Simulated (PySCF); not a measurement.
# C₃H₉NSi: core binding energies at several levels of theory

How much do the core binding energies of C₃H₉NSi (`CC(C)=N[SiH3]`) depend on the level of theory, and what does each level cost?

The runs use PySCF 2.14.0, with density-fitted response routines of our own; the level of theory stands in each step. All values are computed, except where a source is named. Atoms count from 0, in the outputs and in this text.

## Step 1: Starting geometry

14 atoms, charge 0, multiplicity 1; geometry from: GFN2-xTB. The atoms were then displaced at random by about 0.01 Å, so the start is not that level's minimum.

Bonds of the start (Å): C0–C1 1.51, C1–C2 1.51, C1–N3 1.29, N3–Si4 1.68, C0–H5 1.10, C0–H6 1.09, C0–H7 1.06, C2–H8 1.06, C2–H9 1.10, C2–H10 1.09, Si4–H11 1.45, Si4–H12 1.46, Si4–H13 1.47.

## Step 2: Geometry optimisation at PBE0-D3(BJ)/def2-SVP

The job: settings as JSON, then the geometry in Å.

```
{"job": {"xc": "PBE0", "basis": "def2-SVP", "d3": "d3bj", "grid": 1, "shake": 0.01, "kind": "geom"}, "charge": 0, "multiplicity": 1}
C     -0.967050    -1.122050     0.580170
C     -0.410070     0.269590     0.368040
C     -1.409550     1.400070     0.470210
N      0.829020     0.528930     0.112000
Si     2.258930    -0.329250    -0.122910
H     -1.651610    -1.099140     1.438350
H     -1.567040    -1.368080    -0.300010
H     -0.185830    -1.828270     0.703830
H     -2.245780     1.225700    -0.150530
H     -1.757050     1.468900     1.512560
H     -0.924780     2.337950     0.216020
H      2.644480     0.016610    -1.476630
H      2.245540    -1.778340     0.022820
H      3.133640     0.262300     0.898340
```

On the command line:

```sh
OMP_NUM_THREADS=1 python probes_run.py task.json out
```

The driver reads the jobs from task.json and runs them one after another.

Standard output:

```text
step   0  E = -463.42325241  max force = 0.061849
step   1  E = -463.43087902  max force = 0.006941
step   2  E = -463.43158495  max force = 0.002478
step   3  E = -463.43160527  max force = 0.004311
step   4  E = -463.43176651  max force = 0.001495
step   5  E = -463.43183588  max force = 0.001285
step   6  E = -463.43194211  max force = 0.001382
step   7  E = -463.43205811  max force = 0.000964
step   8  E = -463.43211206  max force = 0.000721
step   9  E = -463.43211845  max force = 0.000552
step  10  E = -463.43212713  max force = 0.000198
optimisation converged
```

It took 54 s on 1 thread of Arm Neoverse V1, shared host; peak memory 0.52 GiB.

Relaxation path:

| step | energy from step 0 (eV) | largest force component (eV/Å) |
| --- | --- | --- |
| 0 | 0.0000 | 3.1804 |
| 1 | -0.2075 | 0.3569 |
| 2 | -0.2267 | 0.1274 |
| 3 | -0.2273 | 0.2217 |
| 4 | -0.2317 | 0.0769 |
| 5 | -0.2336 | 0.0661 |
| 6 | -0.2365 | 0.0711 |
| 7 | -0.2396 | 0.0496 |
| 8 | -0.2411 | 0.0371 |
| 9 | -0.2413 | 0.0284 |
| 10 | -0.2415 | 0.0102 |

Close pairs (by a distance rule), those that changed most:

| bond | before (Å) | after (Å) | change (Å) |
| --- | --- | --- | --- |
| N3–Si4 | 1.684 | 1.736 | +0.052 |
| Si4–H12 | 1.456 | 1.505 | +0.049 |
| C2–H8 | 1.056 | 1.102 | +0.046 |
| Si4–H11 | 1.449 | 1.493 | +0.044 |
| C0–H7 | 1.060 | 1.097 | +0.037 |
| Si4–H13 | 1.469 | 1.493 | +0.024 |
| C1–N3 | 1.292 | 1.269 | -0.023 |
| C2–H10 | 1.086 | 1.097 | +0.011 |

The final coordinates are the input of the step that follows.

| at the end point | value |
| --- | --- |
| point group (found at 0.08 Å tolerance) | C1 |
| rotational constants (GHz, main isotopes) | 7.950, 2.215, 1.808 |
| dipole moment (D) | 2.35 |

## Step 3: X-ray photoelectron lines: SCAN, X2C

The job: settings as JSON, then the geometry in Å.

```
{"job": {"kind": "xps"}, "charge": 0, "multiplicity": 1}
C     -0.850366    -1.129719     0.676242
C     -0.413439     0.290520     0.412387
C     -1.474861     1.331420     0.652185
N      0.736625     0.650689     0.014701
Si     2.199260    -0.201717    -0.371421
H     -1.307754    -1.214822     1.674745
H     -1.628196    -1.418631    -0.050006
H     -0.019069    -1.842127     0.600020
H     -2.390004     1.096392     0.084741
H     -1.758549     1.347017     1.717752
H     -1.101786     2.320842     0.361671
H      2.501723     0.054550    -1.810762
H      2.198867    -1.691846    -0.160117
H      3.293063     0.375082     0.464385
```

With the program's defaults for keys left out, this is: delta-SCF UKS SCAN, pcX-2 on the ionised atom, pcseg-1 elsewhere, spin-free X2C.

Standard output:

```text
ground state, core basis on atom 0 (C), 150 functions
  cycle   1  E = -464.39888068  |g| = 5.63e-01
  cycle   2  E = -464.23337565  |g| = 9.68e-01
  cycle   3  E = -464.46273742  |g| = 2.41e-01
  cycle   4  E = -464.47663513  |g| = 3.86e-02
  cycle   5  E = -464.47700048  |g| = 1.91e-02
  cycle   6  E = -464.47709589  |g| = 5.51e-03
  cycle   7  E = -464.47710435  |g| = 1.06e-03
  cycle   8  E = -464.47710394  |g| = 3.14e-04
  E(ground) = -464.51752097 Eh
hole in C 1s of atom 0
  cycle   1  E = -453.22473956  |g| = 1.50e+00
  cycle   2  E = -452.22073270  |g| = 2.01e+00
  cycle   3  E = -453.58634114  |g| = 6.43e-01
  cycle   4  E = -453.64398873  |g| = 5.42e-01
  cycle   5  E = -453.78557712  |g| = 6.14e-02
  cycle   6  E = -453.78682364  |g| = 2.46e-02
  cycle   7  E = -453.78710834  |g| = 7.39e-03
  cycle   8  E = -453.78714125  |g| = 1.98e-03
  cycle   9  E = -453.78714339  |g| = 1.23e-03
  cycle  10  E = -453.78714462  |g| = 5.92e-04
  cycle  11  E = -453.78714490  |g| = 2.51e-04
  E(ion) = -453.82614078 Eh   <S^2> = 0.7677   hole on atom = 1.000   binding energy = 290.927 eV
ground state, core basis on atom 1 (C), 150 functions
  cycle   1  E = -464.48155570  |g| = 5.87e-02
  cycle   2  E = -464.48151234  |g| = 2.36e-02
  cycle   3  E = -464.48150424  |g| = 2.46e-02
  cycle   4  E = -464.48162911  |g| = 9.25e-03
  cycle   5  E = -464.48165063  |g| = 4.04e-04
  cycle   6  E = -464.48165082  |g| = 1.65e-04
  E(ground) = -464.52226907 Eh
hole in C 1s of atom 1
  cycle   1  E = -453.16956321  |g| = 1.51e+00
  cycle   2  E = -450.99896825  |g| = 2.41e+00
  cycle   3  E = -453.55838335  |g| = 5.65e-01
  cycle   4  E = -453.66764991  |g| = 4.13e-01
  cycle   5  E = -453.71831247  |g| = 2.61e-01
  cycle   6  E = -453.74993310  |g| = 3.33e-02
  cycle   7  E = -453.75072981  |g| = 1.59e-02
  cycle   8  E = -453.75107869  |g| = 8.88e-03
  cycle   9  E = -453.75133605  |g| = 6.42e-03
  cycle  10  E = -453.75146720  |g| = 3.68e-03
  cycle  11  E = -453.75150063  |g| = 1.80e-03
  cycle  12  E = -453.75150643  |g| = 1.17e-03
  cycle  13  E = -453.75150758  |g| = 4.45e-04
  E(ion) = -453.79011539 Eh   <S^2> = 0.8736   hole on atom = 1.000   binding energy = 292.037 eV
ground state, core basis on atom 2 (C), 150 functions
  cycle   1  E = -464.47657592  |g| = 5.83e-02
  cycle   2  E = -464.47645970  |g| = 2.94e-02
  cycle   3  E = -464.47634695  |g| = 3.64e-02
  cycle   4  E = -464.47663701  |g| = 1.00e-02
  cycle   5  E = -464.47666184  |g| = 3.80e-04
  cycle   6  E = -464.47666299  |g| = 1.26e-04
  E(ground) = -464.51769129 Eh
hole in C 1s of atom 2
  cycle   1  E = -453.23098476  |g| = 1.50e+00
  cycle   2  E = -452.44286592  |g| = 1.88e+00
  cycle   3  E = -453.64763842  |g| = 5.53e-01
  cycle   4  E = -453.66150598  |g| = 5.19e-01
  cycle   5  E = -453.79157396  |g| = 5.57e-02
  cycle   6  E = -453.79258007  |g| = 2.47e-02
  cycle   7  E = -453.79287385  |g| = 6.76e-03
  cycle   8  E = -453.79290070  |g| = 2.30e-03
  cycle   9  E = -453.79290520  |g| = 1.38e-03
  cycle  10  E = -453.79290615  |g| = 6.41e-04
  cycle  11  E = -453.79290726  |g| = 3.46e-04
  E(ion) = -453.83272037 Eh   <S^2> = 0.7680   hole on atom = 1.000   binding energy = 290.753 eV
ground state, core basis on atom 3 (N), 150 functions
  cycle   1  E = -464.49276796  |g| = 7.41e-02
  cycle   2  E = -464.49270173  |g| = 2.67e-02
  cycle   3  E = -464.49237663  |g| = 4.62e-02
  cycle   4  E = -464.49284653  |g| = 6.32e-03
  cycle   5  E = -464.49285937  |g| = 8.55e-04
  cycle   6  E = -464.49285835  |g| = 1.46e-04
  E(ground) = -464.53226674 Eh
hole in N 1s of atom 3
  cycle   1  E = -448.93264196  |g| = 1.87e+00
  cycle   2  E = -447.99596028  |g| = 2.23e+00
  cycle   3  E = -449.56631683  |g| = 4.80e-01
  cycle   4  E = -449.64066476  |g| = 2.04e-01
  cycle   5  E = -449.66140107  |g| = 4.63e-02
  cycle   6  E = -449.66246777  |g| = 9.11e-03
  cycle   7  E = -449.66251868  |g| = 3.08e-03
  cycle   8  E = -449.66252630  |g| = 2.14e-03
  cycle   9  E = -449.66252759  |g| = 8.60e-04
  cycle  10  E = -449.66252672  |g| = 1.89e-04
  E(ion) = -449.70069016 Eh   <S^2> = 0.7737   hole on atom = 1.000   binding energy = 403.588 eV
ground state, core basis on atom 4 (Si), 161 functions
  cycle   1  E = -464.57425396  |g| = 2.87e-01
  cycle   2  E = -464.57423048  |g| = 4.44e-02
  cycle   3  E = -464.57365731  |g| = 5.96e-02
  cycle   4  E = -464.57435350  |g| = 2.39e-02
  cycle   5  E = -464.57447986  |g| = 2.67e-03
  cycle   6  E = -464.57448265  |g| = 4.50e-04
  E(ground) = -464.57382363 Eh
hole in Si 1s of atom 4
  cycle   1  E = -395.65111457  |g| = 4.35e+00
  cycle   2  E = -395.68405775  |g| = 2.16e+00
  cycle   3  E = -396.25141692  |g| = 8.68e-01
  cycle   4  E = -396.62410042  |g| = 3.90e-01
  cycle   5  E = -396.69636033  |g| = 1.61e-01
  cycle   6  E = -396.70598805  |g| = 7.88e-02
  cycle   7  E = -396.70853966  |g| = 2.67e-02
  cycle   8  E = -396.70894344  |g| = 5.04e-03
  cycle   9  E = -396.70895573  |g| = 1.96e-03
  cycle  10  E = -396.70895776  |g| = 3.41e-04
  E(ion) = -396.71622864 Eh   <S^2> = 0.7524   hole on atom = 1.000   binding energy = 1846.499 eV
hole in Si 2p of atom 4
  cycle   1  E = -460.31153440  |g| = 1.23e+00
  cycle   2  E = -460.13203338  |g| = 1.13e+00
  cycle   3  E = -460.56024912  |g| = 3.51e-01
  cycle   4  E = -460.62705900  |g| = 1.26e-01
  cycle   5  E = -460.63445060  |g| = 4.86e-02
  cycle   6  E = -460.63530899  |g| = 2.70e-02
  cycle   7  E = -460.63564762  |g| = 6.09e-03
  cycle   8  E = -460.63566696  |g| = 2.07e-03
  cycle   9  E = -460.63566930  |g| = 3.48e-04
  E(ion) = -460.64648414 Eh   <S^2> = 0.7520   hole on atom = 1.002   binding energy = 106.868 eV
  2p3/2 = 106.646 eV   2p1/2 = 107.270 eV
```

Run time: 42 s. Hardware: 1 thread of Arm Neoverse V1, shared host; peak memory 0.61 GiB.

The holes in one table. −ε is the ground-state orbital energy:

| hole | stands for | environment | ΔSCF (eV; 2p as the shell's mean) | −ε (eV) | ⟨S²⟩ |
| --- | --- | --- | --- | --- | --- |
| C1s on C0 | C0 | methyl carbon | 290.93 | 273.8 | 0.768 |
| C1s on C1 | C1 | C=N carbon | 292.04 (doubtful) | 275.5 | 0.874 |
| C1s on C2 | C2 | methyl carbon | 290.75 | 273.7 | 0.768 |
| N1s on N3 | N3 | imine nitrogen | 403.59 | 385.3 | 0.774 |
| Si1s on Si4 | Si4 | silicon bonded to N, 3 H | 1846.50 | 1793.3 | 0.752 |
| Si2p on Si4 | Si4 | silicon bonded to N, 3 H | 106.85 | 96.1 | 0.752 |

Doubtful: the ion did not converge, its hole moved, or its ⟨S²⟩ is well above 0.75.

With the spin-orbit splitting: Si4 2p3/2 106.65, 2p1/2 107.27 eV. The table gives each 2p level as the mean over the whole 2p shell (two parts 2p3/2, one part 2p1/2), which differs a little from the single hole in the log.

## Step 4: X-ray photoelectron lines: B3LYP, X2C

Settings changed since step 3:

```diff
@@ -1,2 +1,2 @@
-{"job": {"kind": "xps"}, "charge": 0, "multiplicity": 1}
+{"job": {"kind": "xps", "xc": "B3LYP"}, "charge": 0, "multiplicity": 1}
 C     -0.850366    -1.129719     0.676242
```

Method: delta-SCF UKS B3LYP, pcX-2 on the ionised atom, pcseg-1 elsewhere, spin-free X2C.

Standard output:

```text
ground state, core basis on atom 0 (C), 150 functions
  cycle   1  E = -464.54107293  |g| = 5.10e-01
  cycle   2  E = -464.43391493  |g| = 8.53e-01
  cycle   3  E = -464.59838610  |g| = 1.61e-01
  cycle   4  E = -464.60433231  |g| = 3.04e-02
  cycle   5  E = -464.60455910  |g| = 7.23e-03
  cycle   6  E = -464.60457183  |g| = 2.49e-03
  cycle   7  E = -464.60457305  |g| = 3.03e-04
  E(ground) = -464.60393008 Eh
hole in C 1s of atom 0
  cycle   1  E = -453.35505714  |g| = 1.51e+00
  cycle   2  E = -452.65748702  |g| = 1.86e+00
  cycle   3  E = -453.79354585  |g| = 5.07e-01
  cycle   4  E = -453.82550765  |g| = 4.32e-01
  cycle   5  E = -453.90835171  |g| = 3.58e-02
  cycle   6  E = -453.90884909  |g| = 1.48e-02
  cycle   7  E = -453.90896122  |g| = 2.31e-03
  cycle   8  E = -453.90896496  |g| = 7.19e-04
  cycle   9  E = -453.90896586  |g| = 3.64e-04
  E(ion) = -453.90830932 Eh   <S^2> = 0.7598   hole on atom = 1.000   binding energy = 291.043 eV
ground state, core basis on atom 1 (C), 150 functions
  cycle   1  E = -464.60808313  |g| = 4.48e-02
  cycle   2  E = -464.60794360  |g| = 3.20e-02
  cycle   3  E = -464.60804359  |g| = 2.46e-02
  cycle   4  E = -464.60816852  |g| = 6.85e-03
  cycle   5  E = -464.60818002  |g| = 2.99e-04
  E(ground) = -464.60784430 Eh
hole in C 1s of atom 1
  cycle   1  E = -453.30116154  |g| = 1.52e+00
  cycle   2  E = -451.53336277  |g| = 2.31e+00
  cycle   3  E = -453.74828811  |g| = 4.55e-01
  cycle   4  E = -453.83928576  |g| = 2.55e-01
  cycle   5  E = -453.85748274  |g| = 1.76e-01
  cycle   6  E = -453.87075283  |g| = 1.81e-02
  cycle   7  E = -453.87096237  |g| = 7.77e-03
  cycle   8  E = -453.87103570  |g| = 3.26e-03
  cycle   9  E = -453.87107186  |g| = 2.07e-03
  cycle  10  E = -453.87109436  |g| = 6.11e-04
  cycle  11  E = -453.87109512  |g| = 2.17e-04
  E(ion) = -453.87077514 Eh   <S^2> = 0.7866   hole on atom = 1.000   binding energy = 292.171 eV
ground state, core basis on atom 2 (C), 150 functions
  cycle   1  E = -464.60407868  |g| = 4.31e-02
  cycle   2  E = -464.60404429  |g| = 1.99e-02
  cycle   3  E = -464.60405469  |g| = 1.86e-02
  cycle   4  E = -464.60412601  |g| = 5.70e-03
  cycle   5  E = -464.60413336  |g| = 2.37e-04
  E(ground) = -464.60405647 Eh
hole in C 1s of atom 2
  cycle   1  E = -453.36192852  |g| = 1.51e+00
  cycle   2  E = -452.79859918  |g| = 1.77e+00
  cycle   3  E = -453.83451909  |g| = 4.28e-01
  cycle   4  E = -453.84440917  |g| = 3.97e-01
  cycle   5  E = -453.91479393  |g| = 3.24e-02
  cycle   6  E = -453.91520340  |g| = 1.38e-02
  cycle   7  E = -453.91530123  |g| = 2.07e-03
  cycle   8  E = -453.91530440  |g| = 7.54e-04
  cycle   9  E = -453.91530606  |g| = 3.59e-04
  E(ion) = -453.91522597 Eh   <S^2> = 0.7597   hole on atom = 1.000   binding energy = 290.858 eV
ground state, core basis on atom 3 (N), 150 functions
  cycle   1  E = -464.61861568  |g| = 5.58e-02
  cycle   2  E = -464.61828725  |g| = 4.60e-02
  cycle   3  E = -464.61846143  |g| = 3.65e-02
  cycle   4  E = -464.61874252  |g| = 3.51e-03
  cycle   5  E = -464.61874458  |g| = 5.88e-04
  cycle   6  E = -464.61874523  |g| = 8.39e-05
  E(ground) = -464.61848063 Eh
hole in N 1s of atom 3
  cycle   1  E = -449.06836362  |g| = 1.88e+00
  cycle   2  E = -448.30678792  |g| = 2.17e+00
  cycle   3  E = -449.73500531  |g| = 3.72e-01
  cycle   4  E = -449.77921772  |g| = 1.48e-01
  cycle   5  E = -449.78900170  |g| = 3.29e-02
  cycle   6  E = -449.78955983  |g| = 5.04e-03
  cycle   7  E = -449.78957497  |g| = 3.34e-03
  cycle   8  E = -449.78958176  |g| = 8.59e-04
  cycle   9  E = -449.78958346  |g| = 3.38e-04
  E(ion) = -449.78930508 Eh   <S^2> = 0.7633   hole on atom = 1.000   binding energy = 403.522 eV
ground state, core basis on atom 4 (Si), 161 functions
  cycle   1  E = -464.67451650  |g| = 1.66e-01
  cycle   2  E = -464.67449413  |g| = 4.97e-02
  cycle   3  E = -464.67431371  |g| = 5.00e-02
  cycle   4  E = -464.67477418  |g| = 1.69e-02
  cycle   5  E = -464.67483324  |g| = 2.63e-03
  cycle   6  E = -464.67483495  |g| = 2.62e-04
  E(ground) = -464.67469897 Eh
hole in Si 1s of atom 4
  cycle   1  E = -395.78871084  |g| = 4.39e+00
  cycle   2  E = -396.07223658  |g| = 2.03e+00
  cycle   3  E = -396.62008693  |g| = 6.71e-01
  cycle   4  E = -396.81481374  |g| = 2.98e-01
  cycle   5  E = -396.86134945  |g| = 7.67e-02
  cycle   6  E = -396.86423230  |g| = 2.00e-02
  cycle   7  E = -396.86432445  |g| = 1.30e-02
  cycle   8  E = -396.86440651  |g| = 1.58e-03
  cycle   9  E = -396.86440723  |g| = 4.11e-04
  E(ion) = -396.86424835 Eh   <S^2> = 0.7518   hole on atom = 1.000   binding energy = 1845.216 eV
hole in Si 2p of atom 4
  cycle   1  E = -460.41862623  |g| = 1.23e+00
  cycle   2  E = -460.39569274  |g| = 1.01e+00
  cycle   3  E = -460.71242451  |g| = 2.42e-01
  cycle   4  E = -460.74183738  |g| = 9.00e-02
  cycle   5  E = -460.74589123  |g| = 2.41e-02
  cycle   6  E = -460.74617288  |g| = 8.36e-03
  cycle   7  E = -460.74620295  |g| = 1.97e-03
  cycle   8  E = -460.74620410  |g| = 7.06e-04
  cycle   9  E = -460.74620494  |g| = 1.90e-04
  E(ion) = -460.74603799 Eh   <S^2> = 0.7521   hole on atom = 1.002   binding energy = 106.904 eV
  2p3/2 = 106.687 eV   2p1/2 = 107.306 eV
```

Run time: 44 s. Hardware: 1 thread of Arm Neoverse V1, shared host; peak memory 0.62 GiB.

Binding energies by hole, beside the orbital energy of the ground state; the difference holds orbital relaxation and, for a density functional, its self-interaction error:

| hole | stands for | environment | ΔSCF (eV; 2p as the shell's mean) | −ε (eV) | ⟨S²⟩ |
| --- | --- | --- | --- | --- | --- |
| C1s on C0 | C0 | methyl carbon | 291.04 | 277.2 | 0.760 |
| C1s on C1 | C1 | C=N carbon | 292.17 | 278.8 | 0.787 |
| C1s on C2 | C2 | methyl carbon | 290.86 | 277.0 | 0.760 |
| N1s on N3 | N3 | imine nitrogen | 403.52 | 389.0 | 0.763 |
| Si1s on Si4 | Si4 | silicon bonded to N, 3 H | 1845.22 | 1802.8 | 0.752 |
| Si2p on Si4 | Si4 | silicon bonded to N, 3 H | 106.89 | 98.7 | 0.752 |

With the spin-orbit splitting: Si4 2p3/2 106.69, 2p1/2 107.31 eV. The table gives each 2p level as the mean over the whole 2p shell (two parts 2p3/2, one part 2p1/2), which differs a little from the single hole in the log.

[end of part 1 of 4]
